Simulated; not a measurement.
# Y2Mg6Al: the cost of one run

Program: an electronic-structure code. Level of theory: DFT PBE, scalar-relativistic, plane waves, PAW. These are calculated values, not measurements.

1 further run of the same task is left out (set aside as unsound or not needed).

## 1. The structure to begin with

It takes space group P4mm (No. 99, tetragonal). Conventional cell: a = 5.180 Å, b = 5.180 Å, c = 22.553 Å, α = 90.00°, β = 90.00°, γ = 90.00°. Mg (site symmetry 2mm) is surrounded by 2 Y at 3.17 Å and 2 Mg at 3.17 Å. Y (site symmetry 4mm) has 13 Mg at 3.17 to 3.66 Å as nearest neighbours. Around Mg (site symmetry 4mm) lie 8 Mg at 3.17 to 3.19 Å. Around Mg (site symmetry 2mm) lie 4 Mg at 3.13 to 3.19 Å and 4 Y at 3.18 to 3.19 Å. Around Y (site symmetry 4mm) lie 1 Al at 2.59 Å. Around Mg (site symmetry 4mm) lie 4 Mg at 3.13 Å. Around Al (site symmetry 4mm) lie 1 Y at 2.59 Å.

Structure file:

```
Mg Y Al
1.0
     5.18003    0.00000    0.00000
     0.00000    5.18003    0.00000
     0.00000    0.00000   22.55252
Mg Y Al
6 2 1
Direct
  0.50000 0.00000 0.17736
  0.00000 0.50000 0.17736
  0.00000 0.00000 0.25857
  0.00000 0.50000 0.34139
  0.50000 0.00000 0.34139
  0.50000 0.50000 0.41897
  0.50000 0.50000 0.25857
  0.00000 0.00000 0.42357
  0.00000 0.00000 0.53841
```

This is the geometry of the first run shown, built on a cell relaxed beforehand with the same method.

## 2. The scan

Atoms count from 1 in the order of the input.

Al is moved along a line over the surface and along the normal, above a rigid substrate.

First coordinate, position of Al9 along the diagonal of the surface cell, from above Y7: 8 values from 0.00 to 6.41 Å, periodic. Second coordinate, height of Al9 above the plane of Y7: 8 values from 1.91 to 4.87 Å.

Nothing else is relaxed. Points are written as (first, second).

## 3. The run at (0.00 Å, 2.59 Å)

A dipole layer in the vacuum cancels the field that periodic copies would set up if the slab's two faces differ.

The input, input.yaml:

```yaml
crystal:
  lattice:
    - [5.1800299252, 0.0, 0.0]
    - [0.0, 5.1800299252, 0.0]
    - [0.0, 0.0, 22.5525205338]
  atoms:
    - { symbol: Mg, position: [0.5, 0.0, 0.1773637671] }
    - { symbol: Mg, position: [0.0, 0.5, 0.1773637671] }
    - { symbol: "Y", position: [0.5, 0.5, 0.258570528] }
    - { symbol: Mg, position: [0.0, 0.0, 0.258570528] }
    - { symbol: Mg, position: [0.0, 0.5, 0.3413922408] }
    - { symbol: Mg, position: [0.5, 0.0, 0.3413922408] }
    - { symbol: "Y", position: [0.0, 0.0, 0.4235677568] }
    - { symbol: Mg, position: [0.5, 0.5, 0.4189737253] }
    - { symbol: Al, position: [0.0, 0.0, 0.5384107961], spin: 1.0 }
basis:
  ecutwfc: 420
kpoints:
  mp_grid: { grid: [5, 5, 1] }
hamiltonian:
  xc: pbe
scf:
  occupations: { method: gaussian, width: 0.1 }
output:
  forces: true
  eigenvalues: true
  populations: true
  write_density: true
  write_potential: true
  elf: true
  volumetric_format: npy
magnetization:
  spin_polarized: true
efield:
  axis: 3
  dipole_correction: true
  ramp_width: 0.04
```

Run with:

```bash
> dft run input.yaml --threads 1 --pin off --max-ram 3072MiB --backend cpu --events-out ev --progress --plain --runs-dir out
```

Q: Estimate wall time and peak memory on 1 thread of Arm Neoverse V2, shared host.

About 70 s, with a peak of 0.86 GiB.
